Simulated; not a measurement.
This script for vertical spin-state energies of CH₂BClF₂, SMILES FBC(F)Cl with the program's Python interface holds a mistake.

The script, `spin_ch2bclf2.py`:
```python
# -*- coding: utf-8 -*-
'''Gap between spin states of CH2BClF2 at one geometry.'''

import dft

GEOMETRY = '''
F    -1.96910    0.45200    0.26490
B    -0.58920    0.56790    0.42850
C     0.32740   -0.49020   -0.28750
F     1.15510   -1.16290    0.68410
Cl    1.48320    0.33790   -1.38900
H    -0.12060    1.43740    1.10330
H    -0.22560   -1.21010   -0.85010
'''

molecule = dft.Crystal.molecule()
for line in GEOMETRY.strip().splitlines():
    symbol, *xyz = line.split()
    molecule = molecule.atom(symbol, [float(v) for v in xyz])

calc = molecule.calculation().basis(gaussian='cc-pVDZ').correlation('mp2').basis(500)
found = {}
for unpaired in [0, 2, 4]:
    rep = calc.spin('collinear', total=unpaired).run(threads=1, backend='cpu').report
    s = unpaired / 2
    found[unpaired] = rep['free_energy_ev']
    print(f'2S+1 = {unpaired + 1}: E = {found[unpaired]:.5f} eV, <S^2> = {abs(rep["mean_field"]["state"]["spin_squared"]):.3f} (pure state {s * (s + 1):.2f})')
lowest = min(found, key=found.get)
for unpaired, e in found.items():
    print(f'multiplicity {unpaired + 1}: {96.485332 * (e - found[lowest]):.1f} kJ/mol above the lowest')
```

```console
$ python spin_ch2bclf2.py
Traceback (most recent call last):
  File "spin_ch2bclf2.py", line 24, in <module>
    rep = calc.spin('collinear', total=unpaired).run(threads=1, backend='cpu').report
          ~~~~~~~~~~~~~~~~~~~~~~~~~~~~~~~~~~~~~~~~~~^^^^^^^^^^^^^^^^^^^^^^^^^^
  ...
dft.RefusalError: invalid value for `basis.gaussian`: such a run doesn't read basis.ecutwfc; remove what it names
```
(Library frames cut from the traceback.)

Find the fault and give the corrected script.

The fault: a plane-wave cutoff beside a Gaussian basis. Mended:

`spin_ch2bclf2.py`
```python
# -*- coding: utf-8 -*-
'''Gap between spin states of CH2BClF2 at one geometry.'''

import dft

GEOMETRY = '''
F    -1.96910    0.45200    0.26490
B    -0.58920    0.56790    0.42850
C     0.32740   -0.49020   -0.28750
F     1.15510   -1.16290    0.68410
Cl    1.48320    0.33790   -1.38900
H    -0.12060    1.43740    1.10330
H    -0.22560   -1.21010   -0.85010
'''

molecule = dft.Crystal.molecule()
for line in GEOMETRY.strip().splitlines():
    symbol, *xyz = line.split()
    molecule = molecule.atom(symbol, [float(v) for v in xyz])

calc = molecule.calculation().basis(gaussian='cc-pVDZ').correlation('mp2')
found = {}
for unpaired in [0, 2, 4]:
    rep = calc.spin('collinear', total=unpaired).run(threads=1, backend='cpu').report
    s = unpaired / 2
    found[unpaired] = rep['free_energy_ev']
    print(f'2S+1 = {unpaired + 1}: E = {found[unpaired]:.5f} eV, <S^2> = {abs(rep["mean_field"]["state"]["spin_squared"]):.3f} (pure state {s * (s + 1):.2f})')
lowest = min(found, key=found.get)
for unpaired, e in found.items():
    print(f'multiplicity {unpaired + 1}: {96.485332 * (e - found[lowest]):.1f} kJ/mol above the lowest')
```

With that change:

```console
$ python spin_ch2bclf2.py
2S+1 = 1: E = -19670.02221 eV, <S^2> = 0.000 (pure state 0.00)
2S+1 = 3: E = -19664.42631 eV, <S^2> = 2.020 (pure state 2.00)
2S+1 = 5: E = -19656.90966 eV, <S^2> = 6.023 (pure state 6.00)
multiplicity 1: 0.0 kJ/mol above the lowest
multiplicity 3: 539.9 kJ/mol above the lowest
multiplicity 5: 1265.2 kJ/mol above the lowest
```

Reading the output:
- Total energies depend on the basis set; only differences at equal settings carry meaning.
- The geometry is a force-field or estimated start, not a minimum of this method, and the basis set is short of its limit. All parts are taken at fixed geometry, without zero-point energy.
- S² is that of the Hartree-Fock reference.
- Finished in 17 s on 1 thread of Arm Neoverse V2, with other jobs on the host, peak memory 0.3 GiB.
